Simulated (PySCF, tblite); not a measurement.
# C₁₁H₁₄O₂: changes of charge, part 2 of 2

tblite 0.8.0 and PySCF 2.14.0. Atoms count from 0. Earlier steps stand in the parts before.

## Step 8: Harmonic vibrations with GFN2-xTB

What the job is given:

```
{"job": {"kind": "ir", "xc": "GFN2-xTB", "basis": "xTB"}, "charge": 1, "multiplicity": 2}
C     -2.246091     1.334767     0.956057
C     -1.750576     0.240387     0.020273
C     -2.250464     0.504333    -1.393602
C     -2.279254    -1.144929     0.509378
C     -0.258016    -0.009430     0.102576
C      0.460934     0.332925     1.256415
C      1.840745     0.305411     1.259791
C      2.515609    -0.196972     0.148341
C      4.012883    -0.368430     0.178270
O      4.654463    -0.348185    -0.835482
O      4.489720    -0.491292     1.395768
C      1.814583    -0.580202    -0.994801
C      0.436412    -0.543449    -0.992138
H     -2.114414     1.078470     2.004144
H     -3.305525     1.510259     0.787569
H     -1.724998     2.271069     0.763360
H     -3.310870     0.742042    -1.371453
H     -2.115651    -0.349506    -2.051811
H     -1.732904     1.357948    -1.828624
H     -1.963180    -1.356772     1.527095
H     -1.951920    -1.950409    -0.141892
H     -3.366863    -1.086285     0.480126
H     -0.045716     0.660926     2.150151
H      2.386619     0.616840     2.137023
H      5.459079    -0.584180     1.405829
H      2.350776    -0.943852    -1.858344
H     -0.088743    -0.894531    -1.865568
```

Standard output:

```text
mode    cm-1     km/mol
  1      23.0      1.24
  2      52.2      3.34
  3      55.5      0.02
  4     129.9      0.01
  5     158.4      2.60
  6     185.4      1.35
  7     227.4      8.95
  8     241.7      4.91
  9     244.3      0.31
 10     264.0      1.02
 11     281.3      1.70
 12     312.6     39.56
 13     354.0      2.13
 14     369.9      7.53
 15     431.3     17.12
 16     441.3      2.07
 17     465.7      2.86
 18     511.4     19.24
 19     523.3      6.56
 20     554.8     61.29
 21     615.0     46.36
 22     667.2     67.16
 23     684.1    137.78
 24     728.4     97.81
 25     770.1      5.85
 26     785.1     12.28
 27     820.4     33.92
 28     838.3     72.36
 29     913.0      0.81
 30     917.8      0.55
 31     931.5     12.89
 32     945.8      0.53
 33     957.8      0.70
 34     976.7     20.64
 35     985.8    152.33
 36     998.4      2.39
 37    1066.9     57.99
 38    1102.3     81.67
 39    1123.4     38.28
 40    1128.9    119.83
 41    1140.1    326.81
 42    1187.2     13.56
 43    1209.0     26.35
 44    1220.8    356.99
 45    1235.7      7.27
 46    1252.4    387.16
 47    1324.0      9.30
 48    1359.8     37.56
 49    1371.9      4.01
 50    1398.3     76.09
 51    1400.8     79.84
 52    1411.3     17.54
 53    1418.5     30.41
 54    1433.3      3.63
 55    1451.5      1.02
 56    1456.3      1.36
 57    1473.7      2.52
 58    1474.8      1.73
 59    1486.6     19.27
 60    1502.6     25.16
 61    1747.5    294.52
 62    3002.1     30.00
 63    3023.3      4.65
 64    3027.9     10.21
 65    3040.9      5.56
 66    3048.0      7.84
 67    3053.1      5.02
 68    3054.0      3.14
 69    3057.0      3.34
 70    3059.6      0.41
 71    3095.4      0.94
 72    3097.3     10.69
 73    3108.2      7.60
 74    3112.3      2.81
 75    3391.4    267.80
ZPE 573.675  H(298)-E 612.035  G(298)-E 470.378 kJ/mol  S 475.12 J/(mol K)
```

The strongest bands and the atoms that carry them (share of the mass-weighted mode):

| cm⁻¹ | km/mol | atoms |
| --- | --- | --- |
| 684 | 137.8 | H24 36 %, C4 16 % |
| 986 | 152.3 | H21 18 %, H13 11 % |
| 1129 | 119.8 | H23 25 %, H26 14 %, H25 12 % |
| 1140 | 326.8 | O10 29 %, H24 27 %, H25 12 % |
| 1221 | 357.0 | C1 45 % |
| 1252 | 387.2 | C8 47 %, H24 20 %, O10 10 % |
| 1748 | 294.5 | C8 62 %, O9 36 % |
| 3391 | 267.8 | H24 94 % |

## Step 9: Geometry optimisation at PBE0-D3(BJ)/def2-SVP

This step treats C11H14O2+ (doublet), labelled `CC(C)(C)[C]1C=CC(C(=O)O)=C[CH+]1` (the label fixes atoms and charge, not where charge and spin sit).

Settings changed since step 8:

```diff
@@ -1,2 +1,2 @@
-{"job": {"kind": "ir", "xc": "GFN2-xTB", "basis": "xTB"}, "charge": 1, "multiplicity": 2}
+{"job": {"xc": "PBE0", "basis": "def2-SVP", "d3": "d3bj", "grid": 1, "kind": "geom"}, "charge": 1, "multiplicity": 2}
 C     -2.246091     1.334767     0.956057
```

Standard output:

```text
step   0  E = -576.69943598  max force = 0.032527
step   1  E = -576.70463932  max force = 0.015619
step   2  E = -576.70550042  max force = 0.003773
step   3  E = -576.70568880  max force = 0.002182
step   4  E = -576.70567864  max force = 0.001452
step   5  E = -576.70575179  max force = 0.000359
step   6  E = -576.70576205  max force = 0.000286
optimisation converged
```

Wall time 8.3 min (1 thread of Arm Neoverse V2, shared host); peak memory 1.6 GiB.

Relaxation path:

| step | energy from step 0 (eV) | largest force component (eV/Å) |
| --- | --- | --- |
| 0 | 0.0000 | 1.6726 |
| 1 | -0.1416 | 0.8032 |
| 2 | -0.1650 | 0.1940 |
| 3 | -0.1701 | 0.1122 |
| 4 | -0.1699 | 0.0747 |
| 5 | -0.1719 | 0.0185 |
| 6 | -0.1721 | 0.0147 |

Distances of close pairs at the start and the end, largest changes first:

| bond | before (Å) | after (Å) | change (Å) |
| --- | --- | --- | --- |
| C4–C5 | 1.402 | 1.441 | +0.039 |
| C4–C12 | 1.402 | 1.433 | +0.031 |
| C7–C11 | 1.395 | 1.424 | +0.029 |
| C1–C4 | 1.516 | 1.490 | -0.026 |
| C6–C7 | 1.394 | 1.417 | +0.023 |
| C11–H25 | 1.080 | 1.092 | +0.013 |
| C3–H21 | 1.090 | 1.102 | +0.013 |
| C3–H20 | 1.086 | 1.099 | +0.012 |

The next job starts from the end point, and lists it.

| at the end point | value |
| --- | --- |
| point group (found at 0.08 Å tolerance) | C1 |
| rotational constants (GHz, main isotopes) | 2.069, 0.398, 0.361 |
| ⟨S²⟩ | 0.768 |

## Step 10: Single point (C11H14O2): wB97X-D3(BJ)/ma-def2-SVP

Geometry: PBE0-D3(BJ)/def2-SVP, that of another charge or spin state.

What the job is given:

```
{"job": {"kind": "sp", "xc": "wB97X", "basis": "ma-def2-SVP", "d3": "d3bj", "grid": 2}, "charge": 0, "multiplicity": 1}
C     -2.266254     1.367239     0.925840
C     -1.737279     0.273247    -0.007554
C     -2.263637     0.503632    -1.427578
C     -2.246141    -1.123862     0.504420
C     -0.259251     0.097430     0.058836
C      0.464880     0.397365     1.268309
C      1.824437     0.236212     1.342579
C      2.523356    -0.283529     0.225414
C      4.004063    -0.500537     0.248196
O      4.620895    -0.685548    -0.767238
O      4.512161    -0.437588     1.465839
C      1.831511    -0.602220    -0.977790
C      0.474875    -0.437093    -1.050240
H     -2.075618     1.160418     1.988041
H     -3.356454     1.437785     0.809133
H     -1.838080     2.348947     0.674252
H     -3.355150     0.622719    -1.387939
H     -2.061576    -0.336229    -2.106412
H     -1.841782     1.420919    -1.864687
H     -1.917849    -1.333781     1.531893
H     -1.925381    -1.943896    -0.152713
H     -3.347039    -1.072694     0.492275
H     -0.080277     0.772117     2.134627
H      2.375178     0.480437     2.252399
H      5.475120    -0.563696     1.416565
H      2.413149    -0.980984    -1.821358
H     -0.052604    -0.693872    -1.968467
```

Standard output:

```text
coarse grid: 22800 points
cycle   1  E = -577.6578504192  dE =  2.650e+00  |g| = 9.100e-01  |ddm| = 1.386e+01
cycle   2  E = -577.6227264333  dE =  3.512e-02  |g| = 1.107e+00  |ddm| = 6.726e+00
cycle   3  E = -577.8365181212  dE = -2.138e-01  |g| = 1.330e-01  |ddm| = 4.575e+00
cycle   4  E = -577.8393384013  dE = -2.820e-03  |g| = 7.353e-02  |ddm| = 6.162e-01
cycle   5  E = -577.8404057291  dE = -1.067e-03  |g| = 1.002e-02  |ddm| = 3.552e-01
cycle   6  E = -577.8404363598  dE = -3.063e-05  |g| = 3.328e-03  |ddm| = 1.158e-01
cycle   7  E = -577.8404409175  dE = -4.558e-06  |g| = 1.234e-03  |ddm| = 3.467e-02
final grid: 220912 points
cycle   8  E = -577.9290052574  dE = -4.230e-05  |g| = 6.371e-03  |ddm| = 2.879e-01
cycle   9  E = -577.9290050097  dE =  2.477e-07  |g| = 6.999e-03  |ddm| = 6.946e-02
cycle  10  E = -577.9290136556  dE = -8.646e-06  |g| = 7.195e-04  |ddm| = 2.340e-02
cycle  11  E = -577.9290137538  dE = -9.828e-08  |g| = 3.804e-04  |ddm| = 3.675e-03
cycle  12  E = -577.9290137888  dE = -3.501e-08  |g| = 9.557e-05  |ddm| = 2.657e-03
cycle  13  E = -577.9290137923  dE = -3.435e-09  |g| = 3.079e-05  |ddm| = 6.737e-04
converged SCF energy = -577.9290137923
```

Run time: 43 s. Hardware: 1 thread of Arm Neoverse V2, shared host; peak memory 1.6 GiB.

## Step 11: Single point (C₁₁H₁₄O₂+ (doublet), CC(C)(C)[C]1C=CC(C(=O)O)=C[CH+]1): wB97X-D3(BJ)/ma-def2-SVP

Geometry: PBE0-D3(BJ)/def2-SVP.

Settings changed since step 10:

```diff
@@ -1,2 +1,2 @@
-{"job": {"kind": "sp", "xc": "wB97X", "basis": "ma-def2-SVP", "d3": "d3bj", "grid": 2}, "charge": 0, "multiplicity": 1}
+{"job": {"kind": "sp", "xc": "wB97X", "basis": "ma-def2-SVP", "d3": "d3bj", "grid": 2}, "charge": 1, "multiplicity": 2}
 C     -2.266254     1.367239     0.925840
```

Standard output:

```text
final grid: 220912 points
cycle   1  E = -577.5935048677  dE = -2.256e-02  |g| = 1.704e-01  |ddm| = 4.509e+00
cycle   2  E = -577.5999859385  dE = -6.481e-03  |g| = 1.384e-01  |ddm| = 2.685e+00
cycle   3  E = -577.6094257672  dE = -9.440e-03  |g| = 2.042e-02  |ddm| = 1.084e+00
cycle   4  E = -577.6096877024  dE = -2.619e-04  |g| = 8.787e-03  |ddm| = 9.447e-02
cycle   5  E = -577.6098229723  dE = -1.353e-04  |g| = 5.562e-03  |ddm| = 6.090e-02
cycle   6  E = -577.6098774746  dE = -5.450e-05  |g| = 2.243e-03  |ddm| = 3.800e-02
cycle   7  E = -577.6098912197  dE = -1.375e-05  |g| = 1.384e-03  |ddm| = 1.978e-02
cycle   8  E = -577.6098974153  dE = -6.196e-06  |g| = 6.978e-04  |ddm| = 1.536e-02
cycle   9  E = -577.6098995044  dE = -2.089e-06  |g| = 4.494e-04  |ddm| = 9.009e-03
cycle  10  E = -577.6099000928  dE = -5.884e-07  |g| = 2.217e-04  |ddm| = 4.240e-03
cycle  11  E = -577.6099003052  dE = -2.124e-07  |g| = 1.095e-04  |ddm| = 3.101e-03
cycle  12  E = -577.6099003430  dE = -3.772e-08  |g| = 5.959e-05  |ddm| = 1.460e-03
cycle  13  E = -577.6099003559  dE = -1.297e-08  |g| = 3.712e-05  |ddm| = 8.337e-04
cycle  14  E = -577.6099003607  dE = -4.725e-09  |g| = 2.936e-05  |ddm| = 4.018e-04
converged SCF energy = -577.6099003607
```

It took 92 s on 1 thread of Arm Neoverse V2, shared host; peak memory 1.8 GiB.

## Step 12: Single point (C₁₁H₁₄O₂): wB97X-D3(BJ)/ma-def2-SVP in acetonitrile

Geometry: PBE0-D3(BJ)/def2-SVP.

What the job is given:

```
{"job": {"kind": "sp", "xc": "wB97X", "basis": "ma-def2-SVP", "d3": "d3bj", "grid": 2, "solvent": "acetonitrile"}, "charge": 0, "multiplicity": 1}
C     -2.313604     1.091205     1.156309
C     -1.769244     0.184765     0.051503
C     -2.152329     0.793152    -1.306009
C     -2.415756    -1.201302     0.197302
C     -0.249177     0.034873     0.123601
C      0.527177     0.657858     1.108324
C      1.909801     0.495705     1.152099
C      2.554660    -0.298824     0.202558
C      4.022501    -0.508237     0.203986
O      4.623751    -1.161477    -0.612482
O      4.641696     0.110450     1.220943
C      1.794458    -0.925522    -0.790957
C      0.418097    -0.759286    -0.824752
H     -2.092063     0.693875     2.158489
H     -3.407488     1.169532     1.065953
H     -1.901847     2.109743     1.089645
H     -3.245652     0.906269    -1.377620
H     -1.825713     0.162521    -2.145714
H     -1.695927     1.786499    -1.434329
H     -2.144861    -1.661765     1.159638
H     -2.100651    -1.886468    -0.603257
H     -3.513169    -1.117665     0.153826
H      0.053253     1.284959     1.863484
H      2.497091     0.988297     1.928517
H      5.584277    -0.089591     1.121173
H      2.309601    -1.543297    -1.529293
H     -0.152452    -1.262163    -1.608811
```

Standard output:

```text
final grid: 220912 points
cycle   1  E = -577.9526354607  dE = -1.109e-03  |g| = 2.666e-02  |ddm| = 1.376e+00
cycle   2  E = -577.9527107470  dE = -7.529e-05  |g| = 2.559e-02  |ddm| = 4.195e-01
cycle   3  E = -577.9528369329  dE = -1.262e-04  |g| = 5.357e-03  |ddm| = 7.888e-02
cycle   4  E = -577.9528468154  dE = -9.882e-06  |g| = 2.175e-03  |ddm| = 6.398e-02
cycle   5  E = -577.9528488907  dE = -2.075e-06  |g| = 5.544e-04  |ddm| = 3.054e-02
cycle   6  E = -577.9528490559  dE = -1.651e-07  |g| = 2.303e-04  |ddm| = 4.994e-03
cycle   7  E = -577.9528490894  dE = -3.356e-08  |g| = 7.510e-05  |ddm| = 2.997e-03
cycle   8  E = -577.9528490940  dE = -4.542e-09  |g| = 2.599e-05  |ddm| = 1.169e-03
converged SCF energy = -577.9528490940
```

It took 40 s on 1 thread of Arm Neoverse V2, shared host; peak memory 1.9 GiB.

## Step 13: Single point (C₁₁H₁₄O₂+ (doublet), CC(C)(C)[C]1C=CC(C(=O)O)=C[CH+]1): wB97X-D3(BJ)/ma-def2-SVP in acetonitrile

Geometry: PBE0-D3(BJ)/def2-SVP.

What the job is given:

```
{"job": {"kind": "sp", "xc": "wB97X", "basis": "ma-def2-SVP", "d3": "d3bj", "grid": 2, "solvent": "acetonitrile"}, "charge": 1, "multiplicity": 2}
C     -2.266254     1.367239     0.925840
C     -1.737279     0.273247    -0.007554
C     -2.263637     0.503632    -1.427578
C     -2.246141    -1.123862     0.504420
C     -0.259251     0.097430     0.058836
C      0.464880     0.397365     1.268309
C      1.824437     0.236212     1.342579
C      2.523356    -0.283529     0.225414
C      4.004063    -0.500537     0.248196
O      4.620895    -0.685548    -0.767238
O      4.512161    -0.437588     1.465839
C      1.831511    -0.602220    -0.977790
C      0.474875    -0.437093    -1.050240
H     -2.075618     1.160418     1.988041
H     -3.356454     1.437785     0.809133
H     -1.838080     2.348947     0.674252
H     -3.355150     0.622719    -1.387939
H     -2.061576    -0.336229    -2.106412
H     -1.841782     1.420919    -1.864687
H     -1.917849    -1.333781     1.531893
H     -1.925381    -1.943896    -0.152713
H     -3.347039    -1.072694     0.492275
H     -0.080277     0.772117     2.134627
H      2.375178     0.480437     2.252399
H      5.475120    -0.563696     1.416565
H      2.413149    -0.980984    -1.821358
H     -0.052604    -0.693872    -1.968467
```

Standard output:

```text
final grid: 220912 points
cycle   1  E = -577.6922462614  dE = -1.722e-03  |g| = 2.978e-02  |ddm| = 1.274e+00
cycle   2  E = -577.6922982010  dE = -5.194e-05  |g| = 3.195e-02  |ddm| = 4.658e-01
cycle   3  E = -577.6926961592  dE = -3.980e-04  |g| = 5.126e-03  |ddm| = 9.867e-02
cycle   4  E = -577.6927193671  dE = -2.321e-05  |g| = 2.624e-03  |ddm| = 5.799e-02
cycle   5  E = -577.6927289985  dE = -9.631e-06  |g| = 1.021e-03  |ddm| = 4.038e-02
cycle   6  E = -577.6927323366  dE = -3.338e-06  |g| = 6.475e-04  |ddm| = 1.236e-02
cycle   7  E = -577.6927345468  dE = -2.210e-06  |g| = 3.180e-04  |ddm| = 1.225e-02
cycle   8  E = -577.6927351346  dE = -5.878e-07  |g| = 1.576e-04  |ddm| = 5.996e-03
cycle   9  E = -577.6927352532  dE = -1.186e-07  |g| = 7.859e-05  |ddm| = 2.685e-03
cycle  10  E = -577.6927352741  dE = -2.090e-08  |g| = 4.595e-05  |ddm| = 1.135e-03
cycle  11  E = -577.6927352818  dE = -7.688e-09  |g| = 3.039e-05  |ddm| = 4.393e-04
converged SCF energy = -577.6927352818
```

Wall time 78 s (1 thread of Arm Neoverse V2, shared host); peak memory 1.9 GiB.

## Step 14: Changes of charge: wB97X-D3(BJ)/ma-def2-SVP

This step combines the energies above: geometries from PBE0-D3(BJ)/def2-SVP, zero-point and thermal terms from GFN2-xTB.

What the job is given:

```
{"job": {"kind": "rx", "dirs": [1], "geom": {"xc": "PBE0", "basis": "def2-SVP", "d3": "d3bj", "grid": 1}, "level": {"xc": "wB97X", "basis": "ma-def2-SVP", "d3": "d3bj", "solvents": ["acetonitrile"]}}, "charge": 0, "multiplicity": 1}
C     -2.313604     1.091205     1.156309
C     -1.769244     0.184765     0.051503
C     -2.152329     0.793152    -1.306009
C     -2.415756    -1.201302     0.197302
C     -0.249177     0.034873     0.123601
C      0.527177     0.657858     1.108324
C      1.909801     0.495705     1.152099
C      2.554660    -0.298824     0.202558
C      4.022501    -0.508237     0.203986
O      4.623751    -1.161477    -0.612482
O      4.641696     0.110450     1.220943
C      1.794458    -0.925522    -0.790957
C      0.418097    -0.759286    -0.824752
H     -2.092063     0.693875     2.158489
H     -3.407488     1.169532     1.065953
H     -1.901847     2.109743     1.089645
H     -3.245652     0.906269    -1.377620
H     -1.825713     0.162521    -2.145714
H     -1.695927     1.786499    -1.434329
H     -2.144861    -1.661765     1.159638
H     -2.100651    -1.886468    -0.603257
H     -3.513169    -1.117665     0.153826
H      0.053253     1.284959     1.863484
H      2.497091     0.988297     1.928517
H      5.584277    -0.089591     1.121173
H      2.309601    -1.543297    -1.529293
H     -0.152452    -1.262163    -1.608811
```

Output (the driver's rows laid out field by field):

```text
ionisation and electron attachment, wB97X-D3(BJ)/ma-def2-SVP // PBE0-D3(BJ)/def2-SVP

row 1
  change                  oxidation
  charge                  1
  multiplicity            2
  vertical_ev             9.1857
  vertical_s2             0.775
  formula                 C11H14O2
  smiles                  CC(C)(C)[C]1C=CC(C(=O)O)=C[CH+]1
  kept                    yes
  pieces                  1
  point_group             C1
  adiabatic_electronic_ev 8.9945
  adiabatic_ev            8.8826
  free_energy_ev          8.8492
  s2                      0.777
  bonds_moved             4 5 1.4 1.441; 1 4 1.529 1.49; 1 3 1.536 1.573; 4 12 1.405 1.433
  spin_on                 7 C 0.426; 4 C 0.325; 5 C 0.157; 9 O 0.089
  charge_moved            7 C 0.17; 4 C 0.168
  vertical_back_ev        8.6835
  relaxation_parent_ev    0.311
  relaxation_ion_ev       0.1912
  reorganisation_ev       0.5022
  solution                solvent acetonitrile, absolute_potential_v 6.9328, solvation_parent_kj -32.57, solvation_ion_kj -217.48
```

Run time: 23 min. Hardware: 1 thread of Arm Neoverse V2, shared host; peak memory 1.9 GiB.

Energy taken up on oxidation, or given off on reduction (eV; adiabatic with zero-point energy):

| change | product | vertical | adiabatic | free energy | reorganisation | ⟨S²⟩ |
| --- | --- | --- | --- | --- | --- | --- |
| oxidation (multiplicity 2) | CC(C)(C)[C]1C=CC(C(=O)O)=C[CH+]1 | 9.19 | 8.88 | 8.85 | 0.50 | 0.78 |

On oxidation to multiplicity 2 charge changes most on C7 (+0.17 e), C4 (+0.17 e); the spin sits on C7 (0.43), C4 (0.33), C5 (0.16); the bond C4–C5 goes from 1.400 to 1.441 Å; the absolute potential is 6.93 V in acetonitrile.

## Step 15: Summary of results

What follows sums up all 2 parts.

| quantity | value |
| --- | --- |
| strongest single infrared mode (GFN2-xTB) | 1752 cm⁻¹, 500 km/mol |
| zero-point energy (GFN2-xTB) | 139.7 kcal/mol |
| rotational constants (main isotopes) | 2.12, 0.39, 0.36 GHz |
| ionisation energy (wB97X-D3(BJ)/ma-def2-SVP) | vertical 9.19 eV, adiabatic 8.88 eV |

What this shows: All 75 modes are real, so the xTB geometry is a minimum. The strongest single mode, at 1752 cm⁻¹, moves mainly C8 and O9. GFN2-xTB is a fitted tight-binding method: band positions and strengths are rough. Its intensities can rank the bands wrongly. Over 7 steps the energy fell by 0.067 eV; of the close pairs, C2–H16 changed most, 1.088 to 1.101 Å (PBE0/def2-SVP). No frequency check was run at this level, so the end point may be a saddle. At wB97X-D3(BJ)/ma-def2-SVP, relaxation with the zero-point term after oxidation moves the energy taken up from 9.19 eV (vertical) to 8.88 eV (adiabatic, with zero-point energy).
